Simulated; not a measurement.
# C3H9Ga, C2H6Ga, CH3Ga and more: relaxing the atoms and harmonic vibrations, part 2 of 2

The task, for C3H9Ga, C2H6Ga, CH3Ga and more: 9 runs in a chain (relaxing the atoms and harmonic vibrations).

DFT PBE0, Gaussian basis def2-TZVPP, and further levels as typed in the inputs. The steps go on from the part before.

## (6) Relaxing the atoms: C2H6Ga, unrestricted PBE0, Gaussian basis def2-TZVPP

input.yaml

```yaml
relax:
  f_tol: 0.001
  max_steps: 200
crystal:
  periodic: [false, false, false]
  atoms:
    - { symbol: Ga, position_ang: [0.03577, 0.00873, 0.00193] }
    - { symbol: C, position_ang: [1.93273, -0.00555, -0.0071] }
    - { symbol: H, position_ang: [2.32835, -0.01254, 1.02912] }
    - { symbol: H, position_ang: [2.32046, -0.91828, -0.49731] }
    - { symbol: H, position_ang: [2.34763, 0.9262, -0.514] }
    - { symbol: C, position_ang: [-0.99309, 1.69511, -0.03093] }
    - { symbol: H, position_ang: [-1.14535, 1.99576, 1.0063] }
    - { symbol: H, position_ang: [-0.39664, 2.49351, -0.51027] }
    - { symbol: H, position_ang: [-1.95795, 1.55752, -0.5025] }
magnetization:
  spin_polarized: true
  initial_magnetization: 1
basis:
  gaussian: { orbitals: def2-TZVPP }
hamiltonian:
  xc: pbe0
```

Launch:

```sh
$ dft run input.yaml --threads 8 --pin off --max-ram 24576MiB --backend cpu --events-out ev --progress --plain --runs-dir out
```

What it wrote, cut to the lines that bear on the results:

```text
Warning: RAYON_NUM_THREADS=8 ignored (pool sized by the plan → 8); use --threads N
[...]
Functional definition: PBE0
[...]
1127 factors; their error is unknown
[...]
mean field -54540.05192778 eV, -2004.3099397710 hartree, gradient 1.0e-5 eV, S^2 0.751746; 0 other end points of the search recorded, 0 dependent functions left out
[...]
reference -54540.05195964 eV, -2004.3099409418 hartree; 25, 24 occupied and 169, 170 virtual orbitals, 1127 factors
[...]
Atom 4 at     2.473410     0.790476    -0.547524 Å, force    -0.000052     0.000078     0.000066 eV/Å
Atom 5 at    -1.006464     1.694866    -0.018322 Å, force     0.000259     0.000078     0.000180 eV/Å
Atom 6 at    -0.912557     1.914552     1.049230 Å, force    -0.000031     0.000075    -0.000337 eV/Å
Atom 7 at    -0.566000     2.528791    -0.572757 Å, force    -0.000002     0.000055     0.000264 eV/Å
Atom 8 at    -2.061849     1.618164    -0.273371 Å, force    -0.000343    -0.000002    -0.000054 eV/Å
Dipole moment:     0.049844     0.086760     0.044756 e Å
```

It took 82 s on 8 threads of Intel Xeon Platinum 8259CL at 2.50GHz (Skylake/Cascade Lake), shared host; peak memory 0.58 GiB.

Relaxation path:

```csv
step,E - E(step 1) (eV),largest force component (eV/Å)
1,0.0000,2.1992
2,-0.1075,1.0308
3,-0.1035,0.5138
4,-0.1312,0.0807
5,-0.1322,0.0390
6,-0.1334,0.0234
7,-0.1301,0.3120
8,-0.1337,0.0958
9,-0.1351,0.0655
10,-0.1357,0.0321
11,-0.1360,0.0189
12,-0.1363,0.0197
13,-0.1363,0.0083
14,-0.1363,0.0063
15,-0.1363,0.0004
```

Step 1 is the start. Steps 3, 7 were tried and not accepted.

Before: Bond lengths: Ga1–C2 1.897 Å, C2–H3 1.109 Å, C2–H4 1.106 Å, C2–H5 1.139 Å, Ga1–C6 1.976 Å, C6–H7 1.091 Å, C6–H8 1.106 Å, C6–H9 1.083 Å. Angles: Ga1–C2–H3 110.6°, Ga1–C2–H4 111.0°, Ga1–C2–H5 111.1°, H3–C2–H4 106.5°, H3–C2–H5 106.9°, H4–C2–H5 110.5°, C2–Ga1–C6 121.8°, Ga1–C6–H7 107.0°, Ga1–C6–H8 110.0°, Ga1–C6–H9 111.3°, H7–C6–H8 106.8°, H7–C6–H9 109.0°, H8–C6–H9 112.6°.

After: Bond lengths: Ga1–C2 1.998 Å, C2–H3 1.094 Å, C2–H4 1.088 Å, C2–H5 1.094 Å, Ga1–C6 1.998 Å, C6–H7 1.094 Å, C6–H8 1.094 Å, C6–H9 1.088 Å. Angles: Ga1–C2–H3 108.9°, Ga1–C2–H4 113.0°, Ga1–C2–H5 108.9°, H3–C2–H4 109.0°, H3–C2–H5 107.9°, H4–C2–H5 109.0°, C2–Ga1–C6 118.7°, Ga1–C6–H7 108.9°, Ga1–C6–H8 108.9°, Ga1–C6–H9 113.0°, H7–C6–H8 107.9°, H7–C6–H9 109.0°, H8–C6–H9 109.0°.

## (7) Harmonic vibrations

It takes the final geometry of step 6.

input.yaml

```yaml
crystal:
  periodic: [false, false, false]
  atoms:
    - { symbol: Ga, position_ang: [0.02026052, 0.03073653, -0.43064039] }
    - { symbol: C, position_ang: [1.97343586, -0.02134141, -0.01113135] }
    - { symbol: H, position_ang: [2.10987002, 0.15034559, 1.06066081] }
    - { symbol: H, position_ang: [2.4418036, -0.96612924, -0.28090508] }
    - { symbol: H, position_ang: [2.4734101, 0.79047558, -0.54752356] }
    - { symbol: C, position_ang: [-1.00646408, 1.69486618, -0.0183225] }
    - { symbol: H, position_ang: [-0.91255739, 1.91455189, 1.04923007] }
    - { symbol: H, position_ang: [-0.56600005, 2.52879095, -0.57275725] }
    - { symbol: H, position_ang: [-2.06184859, 1.61816393, -0.27337076] }
magnetization:
  spin_polarized: true
  initial_magnetization: 1
basis:
  gaussian: { orbitals: def2-TZVPP }
hamiltonian:
  xc: pbe0
phonons: {}
```

Launch:

```sh
$ dft run input.yaml --threads 8 --pin off --max-ram 24576MiB --backend cpu --events-out ev --progress --plain --runs-dir out
```

What it wrote, cut to the lines that bear on the results:

```text
Warning: RAYON_NUM_THREADS=8 ignored (pool sized by the plan → 8); use --threads N
[...]
[... 1 set-up line as earlier in the session ...]
[...]
1127 factors; their error is unknown
[...]
mean field -54540.18828490 eV, -2004.3149508029 hartree, gradient 1.4e-5 eV, S^2 0.752105; 0 other end points of the search recorded, 0 dependent functions left out
[...]
reference -54540.18831679 eV, -2004.3149519748 hartree; 25, 24 occupied and 169, 170 virtual orbitals, 1127 factors
[...]
1127 factors; their error is unknown
mean field -54540.18825688 eV, -2004.3149497730 hartree, gradient 1.7e-6 eV, S^2 0.752106; 0 other end points of the search recorded, 0 dependent functions left out
[...]
reference -54540.18828877 eV, -2004.3149509448 hartree; 25, 24 occupied and 169, 170 virtual orbitals, 1127 factors
[...]
1127 factors; their error is unknown
mean field -54540.18822291 eV, -2004.3149485247 hartree, gradient 1.1e-6 eV, S^2 0.752106; 0 other end points of the search recorded, 0 dependent functions left out
[...]
```

## (8) More of the same log: Ga2-vib

Output, continued, cut to the lines that bear on the results:

```text
reference -54540.18825480 eV, -2004.3149496967 hartree; 25, 24 occupied and 169, 170 virtual orbitals, 1127 factors
[...]
1127 factors; their error is unknown
mean field -54540.18822223 eV, -2004.3149484997 hartree, gradient 1.5e-6 eV, S^2 0.752105; 0 other end points of the search recorded, 0 dependent functions left out
[...]
reference -54540.18825412 eV, -2004.3149496715 hartree; 25, 24 occupied and 169, 170 virtual orbitals, 1127 factors
[...]
Atom 7 at    -0.566000     2.528791    -0.572757 Å, force    -0.000036     0.000064     0.000273 eV/Å
Atom 8 at    -2.061849     1.618164    -0.273371 Å, force    -0.000326    -0.000016    -0.000045 eV/Å
Dipole moment:     0.049845     0.086762     0.044756 e Å
Vibrations: 27.21 52.78 148.00 503.24 543.07 569.29 595.42 652.98 771.74 1177.41 1191.77 1426.94 1434.14 1440.65 1452.08 3033.69 3035.67 3114.79 3116.63 3159.02 3159.17 cm⁻¹, zero-point energy 1.897310 eV
```

Wall time 3 min (8 threads of Intel Xeon Platinum 8259CL at 2.50GHz (Skylake/Cascade Lake), shared host); peak memory 0.57 GiB.

Harmonic frequencies from the force constants, with rigid motions projected out (i: imaginary):

```
mode  cm⁻¹
   1    27
   2    53
   3   148
   4   504
   5   544
   6   569
   7   596
   8   653
   9   772
  10  1178
  11  1192
  12  1427
  13  1434
  14  1441
  15  1452
  16  3034
  17  3036
  18  3115
  19  3117
  20  3159
  21  3160
```

## (9) Relaxing the atoms: CH3Ga, PBE0, Gaussian basis def2-TZVPP

input.yaml

```yaml
relax:
  f_tol: 0.001
  max_steps: 200
crystal:
  periodic: [false, false, false]
  atoms:
    - { symbol: Ga, position_ang: [0.03577, 0.00873, 0.00193] }
    - { symbol: C, position_ang: [1.93273, -0.00555, -0.0071] }
    - { symbol: H, position_ang: [2.32835, -0.01254, 1.02912] }
    - { symbol: H, position_ang: [2.32046, -0.91828, -0.49731] }
    - { symbol: H, position_ang: [2.34763, 0.9262, -0.514] }
basis:
  gaussian: { orbitals: def2-TZVPP }
hamiltonian:
  xc: pbe0
```

Launch:

```sh
$ dft run input.yaml --threads 8 --pin off --max-ram 24576MiB --backend cpu --events-out ev --progress --plain --runs-dir out
```

What it wrote, cut to the lines that bear on the results:

```text
Warning: RAYON_NUM_THREADS=8 ignored (pool sized by the plan → 8); use --threads N
[...]
[... 1 set-up line as earlier in the session ...]
[...]
770 factors; their error is unknown
[...]
mean field -53455.33278003 eV, -1964.4472463401 hartree, gradient 7.1e-5 eV, S^2 0.000000; 0 other end points of the search recorded, 0 dependent functions left out
[...]
reference -53455.33280329 eV, -1964.4472471951 hartree; 20, 20 occupied and 101, 101 virtual orbitals, 770 factors
[...]
Atom 0 at    -0.073478     0.013689    -0.000894 Å, force    -0.000003     0.000005     0.000003 eV/Å
Atom 1 at     1.961107    -0.001543     0.002836 Å, force     0.000015    -0.000014    -0.000013 eV/Å
Atom 2 at     2.357226    -0.005263     1.024625 Å, force    -0.000006     0.000004    -0.000001 eV/Å
Atom 3 at     2.353412    -0.888401    -0.507611 Å, force     0.000001     0.000005     0.000004 eV/Å
Atom 4 at     2.366673     0.880078    -0.506315 Å, force    -0.000007    -0.000001     0.000006 eV/Å
Dipole moment:     0.088342    -0.000661     0.000162 e Å
```

Wall time 9.1 s (8 threads of Intel Xeon Platinum 8259CL at 2.50GHz (Skylake/Cascade Lake), shared host); peak memory 0.23 GiB.

Step by step:

| step | E - E(step 1) (eV) | largest force component (eV/Å) |
| --- | --- | --- |
| 1 | 0.0000 | 2.4034 |
| 2 | -0.1338 | 1.1433 |
| 3 | -0.1663 | 0.0519 |
| 4 | -0.1665 | 0.0357 |
| 5 | -0.1666 | 0.0014 |
| 6 | -0.1666 | 0.0000 |

Step 1 is the start.

Before: Bond lengths: Ga1–C2 1.897 Å, C2–H3 1.109 Å, C2–H4 1.106 Å, C2–H5 1.139 Å. Angles: Ga1–C2–H3 110.6°, Ga1–C2–H4 111.0°, Ga1–C2–H5 111.1°, H3–C2–H4 106.5°, H3–C2–H5 106.9°, H4–C2–H5 110.5°.

After: Bond lengths: Ga1–C2 2.035 Å, C2–H3 1.096 Å, C2–H4 1.096 Å, C2–H5 1.096 Å. Angles: Ga1–C2–H3 111.3°, Ga1–C2–H4 111.3°, Ga1–C2–H5 111.3°, H3–C2–H4 107.6°, H3–C2–H5 107.6°, H4–C2–H5 107.6°.

## (10) Harmonic vibrations

It takes the final geometry of step 9.

input.yaml

```yaml
crystal:
  periodic: [false, false, false]
  atoms:
    - { symbol: Ga, position_ang: [-0.07347849, 0.01368895, -0.00089433] }
    - { symbol: C, position_ang: [1.96110746, -0.00154348, 0.00283586] }
    - { symbol: H, position_ang: [2.35722579, -0.00526298, 1.02462473] }
    - { symbol: H, position_ang: [2.3534124, -0.88840077, -0.50761127] }
    - { symbol: H, position_ang: [2.36667283, 0.88007828, -0.50631498] }
basis:
  gaussian: { orbitals: def2-TZVPP }
hamiltonian:
  xc: pbe0
phonons: {}
```

Launch:

```sh
$ dft run input.yaml --threads 8 --pin off --max-ram 24576MiB --backend cpu --events-out ev --progress --plain --runs-dir out
```

What it wrote, cut to the lines that bear on the results:

```text
Warning: RAYON_NUM_THREADS=8 ignored (pool sized by the plan → 8); use --threads N
[...]
[... 1 set-up line as earlier in the session ...]
[...]
770 factors; their error is unknown
[...]
mean field -53455.49936140 eV, -1964.4533680928 hartree, gradient 6.4e-5 eV, S^2 0.000000; 0 other end points of the search recorded, 0 dependent functions left out
[...]
reference -53455.49938478 eV, -1964.4533689517 hartree; 20, 20 occupied and 101, 101 virtual orbitals, 770 factors
[...]
Atom 1 at     1.961107    -0.001543     0.002836 Å, force     0.000002    -0.000007     0.000026 eV/Å
Atom 2 at     2.357226    -0.005263     1.024625 Å, force     0.000004    -0.000002    -0.000004 eV/Å
Atom 3 at     2.353412    -0.888401    -0.507611 Å, force     0.000010    -0.000013    -0.000007 eV/Å
Atom 4 at     2.366673     0.880078    -0.506315 Å, force    -0.000014     0.000012    -0.000008 eV/Å
Dipole moment:     0.088342    -0.000660     0.000164 e Å
Vibrations: 482.69 482.77 491.37 1172.77 1422.28 1422.28 3006.90 3095.95 3095.95 cm⁻¹, zero-point energy 0.909608 eV
```

Wall time 33 s (8 threads of Intel Xeon Platinum 8259CL at 2.50GHz (Skylake/Cascade Lake), shared host); peak memory 0.23 GiB.

Harmonic frequencies from the force constants, with rigid motions projected out (i: imaginary):

```
mode  cm⁻¹
   1   483
   2   483
   3   492
   4  1173
   5  1422
   6  1422
   7  3007
   8  3096
   9  3096
```

## (11) Relaxing the atoms: CH3, unrestricted PBE0, Gaussian basis def2-TZVPP

input.yaml

```yaml
relax:
  f_tol: 0.001
  max_steps: 200
crystal:
  periodic: [false, false, false]
  atoms:
    - { symbol: C, position_ang: [0.0, 0.0, 0.0] }
    - { symbol: H, position_ang: [1.08, 0.0, 0.0] }
    - { symbol: H, position_ang: [-0.54, 0.935, 0.0] }
    - { symbol: H, position_ang: [-0.54, -0.935, 0.0] }
magnetization:
  spin_polarized: true
  initial_magnetization: 1
basis:
  gaussian: { orbitals: def2-TZVPP }
hamiltonian:
  xc: pbe0
```

Launch:

```sh
$ dft run input.yaml --threads 8 --pin off --max-ram 24576MiB --backend cpu --events-out ev --progress --plain --runs-dir out
```

What it wrote, cut to the lines that bear on the results:

```text
Warning: RAYON_NUM_THREADS=8 ignored (pool sized by the plan → 8); use --threads N
[...]
[... 1 set-up line as earlier in the session ...]
[...]
357 factors; their error is unknown
[...]
mean field -1083.01202465 eV, -39.7999578140 hartree, gradient 1.6e-5 eV, S^2 0.754667; 0 other end points of the search recorded, 0 dependent functions left out
[...]
reference -1083.01204484 eV, -39.7999585559 hartree; 5, 4 occupied and 68, 69 virtual orbitals, 357 factors
[...]
Total energy: -1083.01205559 eV, -39.7999589509 hartree
Atom 0 at     0.000007     0.000000    -0.000000 Å, force    -0.000197    -0.000000     0.000000 eV/Å
Atom 1 at     1.079405     0.000000     0.000000 Å, force     0.000043     0.000000    -0.000000 eV/Å
Atom 2 at    -0.539706     0.934781     0.000000 Å, force     0.000077     0.000047    -0.000000 eV/Å
Atom 3 at    -0.539706    -0.934781     0.000000 Å, force     0.000077    -0.000047    -0.000000 eV/Å
Dipole moment:    -0.000001     0.000000    -0.000000 e Å
```

It took 1.8 s on 8 threads of Intel Xeon Platinum 8259CL at 2.50GHz (Skylake/Cascade Lake), shared host; peak memory 0.13 GiB.

Step by step:

```csv
step,energy from step 1 (eV),largest force component (eV/Å)
1,0.0000,0.0219
2,0.0000,0.0053
3,0.0000,0.0002
```

Step 1 is the start.

Before: Bond lengths: C1–H2 1.080 Å, C1–H3 1.080 Å, C1–H4 1.080 Å. Angles: H2–C1–H3 120.0°, H2–C1–H4 120.0°, H3–C1–H4 120.0°.

After: Bond lengths: C1–H2 1.079 Å, C1–H3 1.079 Å, C1–H4 1.079 Å. Angles: H2–C1–H3 120.0°, H2–C1–H4 120.0°, H3–C1–H4 120.0°.

## (12) Harmonic vibrations

It takes the final geometry of step 11.

input.yaml

```yaml
crystal:
  periodic: [false, false, false]
  atoms:
    - { symbol: C, position_ang: [6.81e-06, 0.0, 0.0] }
    - { symbol: H, position_ang: [1.07940532, 0.0, 0.0] }
    - { symbol: H, position_ang: [-0.53970606, 0.93478118, 0.0] }
    - { symbol: H, position_ang: [-0.53970606, -0.93478118, 0.0] }
magnetization:
  spin_polarized: true
  initial_magnetization: 1
basis:
  gaussian: { orbitals: def2-TZVPP }
hamiltonian:
  xc: pbe0
phonons: {}
```

Launch:

```sh
$ dft run input.yaml --threads 8 --pin off --max-ram 24576MiB --backend cpu --events-out ev --progress --plain --runs-dir out
```

What it wrote, cut to the lines that bear on the results:

```text
Warning: RAYON_NUM_THREADS=8 ignored (pool sized by the plan → 8); use --threads N
[...]
[... 1 set-up line as earlier in the session ...]
[...]
357 factors; their error is unknown
[...]
mean field -1083.01203540 eV, -39.7999582091 hartree, gradient 2.3e-5 eV, S^2 0.754662; 0 other end points of the search recorded, 0 dependent functions left out
[...]
reference -1083.01205559 eV, -39.7999589509 hartree; 5, 4 occupied and 68, 69 virtual orbitals, 357 factors
[...]
357 factors; their error is unknown
[...]
Atom 0 at     0.000007     0.000000     0.000000 Å, force    -0.000200    -0.000000    -0.000000 eV/Å
Atom 1 at     1.079405     0.000000     0.000000 Å, force     0.000046     0.000000    -0.000000 eV/Å
Atom 2 at    -0.539706     0.934781     0.000000 Å, force     0.000077     0.000046     0.000000 eV/Å
Atom 3 at    -0.539706    -0.934781     0.000000 Å, force     0.000077    -0.000046     0.000000 eV/Å
Dipole moment:    -0.000001     0.000000     0.000000 e Å
Vibrations: 525.00 1399.64 1399.66 3126.76 3310.79 3310.82 cm⁻¹, zero-point energy 0.810402 eV
```

Run time: 3.3 s. Hardware: 8 threads of Intel Xeon Platinum 8259CL at 2.50GHz (Skylake/Cascade Lake), shared host; peak memory 0.13 GiB.

Harmonic frequencies from the force constants, with rigid motions projected out (i: imaginary):

```
mode  cm⁻¹
   1   525
   2  1400
   3  1400
   4  3127
   5  3311
   6  3311
```

## (13) Relaxing the atoms: CH4, PBE0, Gaussian basis def2-TZVPP

input.yaml

```yaml
relax:
  f_tol: 0.001
  max_steps: 200
crystal:
  periodic: [false, false, false]
  atoms:
    - { symbol: C, position_ang: [0.0, 0.0, 0.0] }
    - { symbol: H, position_ang: [-0.66525, -0.8094, -0.30857] }
    - { symbol: H, position_ang: [-0.40032, 0.95387, -0.35039] }
    - { symbol: H, position_ang: [0.07453, 0.01464, 1.08956] }
    - { symbol: H, position_ang: [0.99104, -0.15912, -0.4306] }
basis:
  gaussian: { orbitals: def2-TZVPP }
hamiltonian:
  xc: pbe0
```

Launch:

```sh
$ dft run input.yaml --threads 8 --pin off --max-ram 24576MiB --backend cpu --events-out ev --progress --plain --runs-dir out
```

What it wrote, cut to the lines that bear on the results:

```text
Warning: RAYON_NUM_THREADS=8 ignored (pool sized by the plan → 8); use --threads N
[...]
[... 1 set-up line as earlier in the session ...]
[...]
416 factors; their error is unknown
[...]
mean field -1101.39141040 eV, -40.4753877825 hartree, gradient 2.1e-5 eV, S^2 0.000000; 0 other end points of the search recorded, 0 dependent functions left out
[...]
reference -1101.39143116 eV, -40.4753885451 hartree; 5, 5 occupied and 82, 82 virtual orbitals, 416 factors
[...]
Atom 0 at     0.000000    -0.000001    -0.000001 Å, force    -0.000000     0.000001     0.000001 eV/Å
Atom 1 at    -0.663257    -0.806975    -0.307644 Å, force    -0.000096    -0.000116    -0.000044 eV/Å
Atom 2 at    -0.399118     0.951010    -0.349337 Å, force    -0.000057     0.000136    -0.000050 eV/Å
Atom 3 at     0.074304     0.014598     1.086291 Å, force     0.000011     0.000002     0.000156 eV/Å
Atom 4 at     0.988071    -0.158641    -0.429310 Å, force     0.000142    -0.000023    -0.000062 eV/Å
Dipole moment:    -0.000000     0.000000     0.000000 e Å
```

Wall time 2.2 s (8 threads of Intel Xeon Platinum 8259CL at 2.50GHz (Skylake/Cascade Lake), shared host); peak memory 0.13 GiB.

Step by step:

```csv
step,E - E(step 1) (eV),largest force component (eV/Å)
1,0.0000,0.1113
2,-0.0007,0.0299
3,-0.0007,0.0002
```

Step 1 is the start.

Before: Bond lengths: C1–H2 1.092 Å, C1–H3 1.092 Å, C1–H4 1.092 Å, C1–H5 1.092 Å. Angles: H2–C1–H3 109.5°, H2–C1–H4 109.5°, H2–C1–H5 109.5°, H3–C1–H4 109.5°, H3–C1–H5 109.5°, H4–C1–H5 109.5°.

After: Bond lengths: C1–H2 1.089 Å, C1–H3 1.089 Å, C1–H4 1.089 Å, C1–H5 1.089 Å. Angles: H2–C1–H3 109.5°, H2–C1–H4 109.5°, H2–C1–H5 109.5°, H3–C1–H4 109.5°, H3–C1–H5 109.5°, H4–C1–H5 109.5°.

## (14) The runs side by side

This closing draws on all 2 parts.

| step | system | level | energy above the lowest (eV) | charge | 2S+1 typed | ⟨S²⟩ | dipole (D) | time |
| --- | --- | --- | --- | --- | --- | --- | --- | --- |
| 2 | C3H9Ga | PBE0, Gaussian basis def2-TZVPP | 0.000 | 0 | 1 | 0.00 | 0.00 | 4.7 min |
| 3 | C3H9Ga | PBE0, Gaussian basis def2-TZVPP | 0.000 | 0 | 1 | 0.00 | 0.00 | 7.5 min |
| 6 | C2H6Ga | unrestricted PBE0, Gaussian basis def2-TZVPP | 0.000 | 0 | 2 | 0.75 | 0.53 | 82 s |
| 7 | C2H6Ga | unrestricted PBE0, Gaussian basis def2-TZVPP | 0.000 | 0 | 2 | 0.75 | 0.53 | 3 min |
| 9 | CH3Ga | PBE0, Gaussian basis def2-TZVPP | 0.000 | 0 | 1 | 0.00 | 0.42 | 9.1 s |
| 10 | CH3Ga | PBE0, Gaussian basis def2-TZVPP | 0.000 | 0 | 1 | 0.00 | 0.42 | 33 s |
| 11 | CH3 | unrestricted PBE0, Gaussian basis def2-TZVPP | 0.000 | 0 | 2 | 0.75 | 0.00 | 1.8 s |
| 12 | CH3 | unrestricted PBE0, Gaussian basis def2-TZVPP | 0.000 | 0 | 2 | 0.75 | 0.00 | 3.3 s |
| 13 | CH4 | PBE0, Gaussian basis def2-TZVPP | n/a | 0 | 1 | 0.00 | 0.00 | 2.2 s |

Energies compare only among runs of one formula, size, charge, level and basis; each such set counts from its lowest member.

| quantity | value |
| --- | --- |
| harmonic frequencies (step 3) | 24 to 3142 cm⁻¹ |
| zero-point energy (step 3) | 2.892 eV |
| harmonic frequencies (step 7) | 27 to 3160 cm⁻¹ |
| zero-point energy (step 7) | 1.898 eV |
| harmonic frequencies (step 10) | 483 to 3096 cm⁻¹ |
| zero-point energy (step 10) | 0.910 eV |
| harmonic frequencies (step 12) | 525 to 3311 cm⁻¹ |
| zero-point energy (step 12) | 0.810 eV |

**Reading.** In step 3 all modes are real: a minimum. In step 7 all modes are real: a minimum. In step 10 all modes are real: a minimum. In step 12 all modes are real: a minimum.
